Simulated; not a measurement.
# Monolayer of SiS2, 3 atoms, biaxial strain -2.0 %

Wanted: energy and frontier levels of the defect-free cell (PBEsol, HSE06 and r²SCAN).

Program: an electronic-structure code, PAW, plane waves. These are calculated values, not measurements.

**1. The system as built**

3 atoms (1 Si, 2 S); a = 3.199 Å, b = 3.199 Å, c = 18.000 Å, α = 90.00°, β = 90.00°, γ = 120.00°.

The runs, in order: (2) PBEsol relaxation at a 9×9×1 mesh, on 7 threads of Arm Neoverse-V2; (3) HSE06 single point at a 6×6×1 mesh, on 7 threads of Arm Neoverse-V2; (4) r²SCAN single point at a 6×6×1 mesh, on 7 threads of Arm Neoverse-V2.

**2. Relaxation of the positions (PBEsol)**

Contents of in.yaml:

```yaml
crystal:
  lattice:
    - [3.198999, 0.000000, 0.000000]
    - [-1.599499, 2.770414, 0.000000]
    - [0.000000, 0.000000, 18.000000]
  atoms:
    - { symbol: Si, position: [0.000000, 0.000000, 0.500000] }
    - { symbol: S, position: [0.333333, 0.666667, 0.573410] }
    - { symbol: S, position: [0.666667, 0.333333, 0.426590] }
kpoints:
  mp_grid: { grid: [9, 9, 1] }
hamiltonian:
  xc: pbesol
scf:
  occupations: { method: fermi_dirac, width: 0.01 }
relax:
  f_tol: 0.03
  max_steps: 80
  escape_saddle: false
  adjacent_minimum: "off"
output:
  forces: true
  eigenvalues: true
  populations: true
```

Command:

```
dft run in.yaml --threads 7 --pin off --max-ram 13300MiB --runs-dir r --events-out ev --progress --plain
```

From the report of the run (the log itself wasn't saved):

| item | value |
| --- | --- |
| plane waves | 3157 |
| k points | 12 |
| bands | 12 |
| electrons | 16 |
| SCF iterations of the last step | 3 |
| free energy (eV) | -2393.1659 |
| E at zero smearing (eV) | -2393.1659 |
| Fermi energy (eV) | -1.239 |
| largest force (eV/Å) | 0.001 on atom 2 |

Run time: 1 s. Hardware: 7 threads of Arm Neoverse-V2, shared host; peak memory 0.6 GiB.

The walk:

| accepted step | energy change (eV) | largest force component (eV/Å) | SCF cycles |
| --- | --- | --- | --- |
| 1 | 0.000 | 0.264 | 6 |
| 2 | -0.004 | 0.001 | 5 |
| 3 | -0.004 | 0.001 | 3 |

Spacing of the frontier levels at a 9×9×1 mesh: 1.30 eV (-1.887 to -0.590 eV).

The top filled level lies 6.12 eV and the lowest empty level 4.82 eV below the vacuum level.

**3. HSE06 single point**

Contents of in.yaml:

```yaml
crystal:
  lattice:
    - [3.198999, 0.000000, 0.000000]
    - [-1.599499, 2.770414, 0.000000]
    - [0.000000, 0.000000, 18.000000]
  atoms:
    - { symbol: Si, position: [0.000000, 0.000000, 0.500000] }
    - { symbol: S, position: [0.333333, 0.666667, 0.574233] }
    - { symbol: S, position: [0.666667, 0.333333, 0.425767] }
kpoints:
  mp_grid: { grid: [6, 6, 1] }
hamiltonian:
  xc: hse06
scf:
  occupations: { method: fermi_dirac, width: 0.01 }
output:
  forces: true
  eigenvalues: true
  populations: true
  eigenstates: { kpoints: [[0, 0, 0]], e_range: [-4.0, 4.0], localisation: true }
```

Command:

```
dft run in.yaml --threads 7 --pin off --max-ram 13300MiB --runs-dir r --events-out ev --progress --plain
```

The log of this run was not kept. Its report gave:

| item | value |
| --- | --- |
| plane waves | 3157 |
| k points | 7 |
| bands | 12 |
| electrons | 16 |
| SCF iterations | 13 |
| outer exchange loops | 2 |
| free energy (eV) | -2443.1282 |
| E at zero smearing (eV) | -2443.1282 |
| Fermi energy (eV) | -1.397 |
| largest force (eV/Å) | 0.296 on atom 2 |

Run time: 8.2 s. Hardware: 7 threads of Arm Neoverse-V2, shared host; peak memory 1.5 GiB.

At a 6×6×1 mesh the filled levels end at -2.499 eV and the empty ones begin at -0.303 eV, a spacing of 2.20 eV.

On these atoms HSE06 leaves forces up to 0.30 eV/Å (on S2), as they were relaxed at another level of theory (and may have been on other k points).

Planar mean of the electrostatic potential energy along c, from the vacuum level:

(z (Å), v (eV)): (0.00, 0.00), (0.29, 0.00), (0.58, 0.00), (0.86, 0.00), (1.15, 0.00), (1.58, 0.00), (1.87, 0.00), (2.16, 0.00), (2.45, 0.00), (2.74, 0.00), (3.02, 0.00), (3.31, 0.00), (3.60, 0.00), (3.89, 0.00), (4.18, 0.00), (4.61, 0.00), (4.90, -0.01), (5.18, -0.02), (5.47, -0.05), (5.76, -0.12), (6.05, -0.30), (6.34, -0.76), (6.62, -1.92), (6.91, -4.92), (7.20, -10.03), (7.63, -13.66), (7.92, -14.10), (8.21, -13.41), (8.50, -14.27), (8.78, -17.30), (9.07, -18.17), (9.36, -15.81), (9.65, -13.39), (9.94, -13.88), (10.22, -14.00), (10.66, -11.91), (10.94, -7.48), (11.23, -3.05), (11.52, -1.21), (11.81, -0.48), (12.10, -0.19), (12.38, -0.07), (12.67, -0.03), (12.96, -0.01), (13.25, 0.00), (13.68, 0.00), (13.97, 0.00), (14.26, 0.00), (14.54, 0.00), (14.83, 0.00), (15.12, 0.00), (15.41, 0.00), (15.70, 0.00), (15.98, 0.00), (16.27, 0.00), (16.70, 0.00), (16.99, 0.00), (17.28, 0.00), (17.57, 0.00), (17.86, 0.00)

The top filled level lies 6.75 eV and the lowest empty level 4.55 eV below the vacuum level.

**4. r²SCAN single point**

in.yaml: that of step 3 with these lines changed.

```diff
@@ -12,3 +12,3 @@
 hamiltonian:
-  xc: hse06
+  xc: r2scan
 scf:
```

Command:

```
dft run in.yaml --threads 7 --pin off --max-ram 13300MiB --runs-dir r --events-out ev --progress --plain
```

The log of this run was not kept. Its report gave:

| item | value |
| --- | --- |
| plane waves | 4007 |
| k points | 7 |
| bands | 12 |
| electrons | 16 |
| SCF iterations | 7 |
| free energy (eV) | -2452.4681 |
| E at zero smearing (eV) | -2452.4681 |
| Fermi energy (eV) | -1.311 |
| largest force (eV/Å) | 0.141 on atom 2 |

It took 1 s on 7 threads of Arm Neoverse-V2, shared host; peak memory 0.81 GiB.

At a 6×6×1 mesh the filled levels end at -2.165 eV and the empty ones begin at -0.464 eV, a spacing of 1.70 eV.

On these atoms r²SCAN leaves forces up to 0.14 eV/Å (on S2), as they were relaxed at another level of theory (and may have been on other k points).

The top filled level lies 6.43 eV and the lowest empty level 4.72 eV below the vacuum level.

**5. What came out**

| level | time | k points | top filled to lowest empty (eV) | top filled below vacuum (eV) | energy (eV/atom) |
| --- | --- | --- | --- | --- | --- |
| PBEsol, relaxation | 1 s (7 CPU threads) | 9×9×1 | 1.30 | 6.12 | -797.7220 |
| HSE06 | 8.2 s (7 CPU threads) | 6×6×1 | 2.20 | 6.75 | -814.3761 |
| r²SCAN | 1 s (7 CPU threads) | 6×6×1 | 1.70 | 6.43 | -817.4894 |

| quantity | value |
| --- | --- |
| relaxation | 3 recorded steps, 0.00 eV gained |
| largest shift | 0.01 Å (S2 and others alike) |

**Reading.** Relaxation gains 0.00 eV, with shifts up to 0.01 Å (S2 and others alike). At the same k points, r²SCAN gives a spacing 0.49 eV smaller than the 2.20 eV of HSE06. Rows on different k points differ by sampling as well as by level.
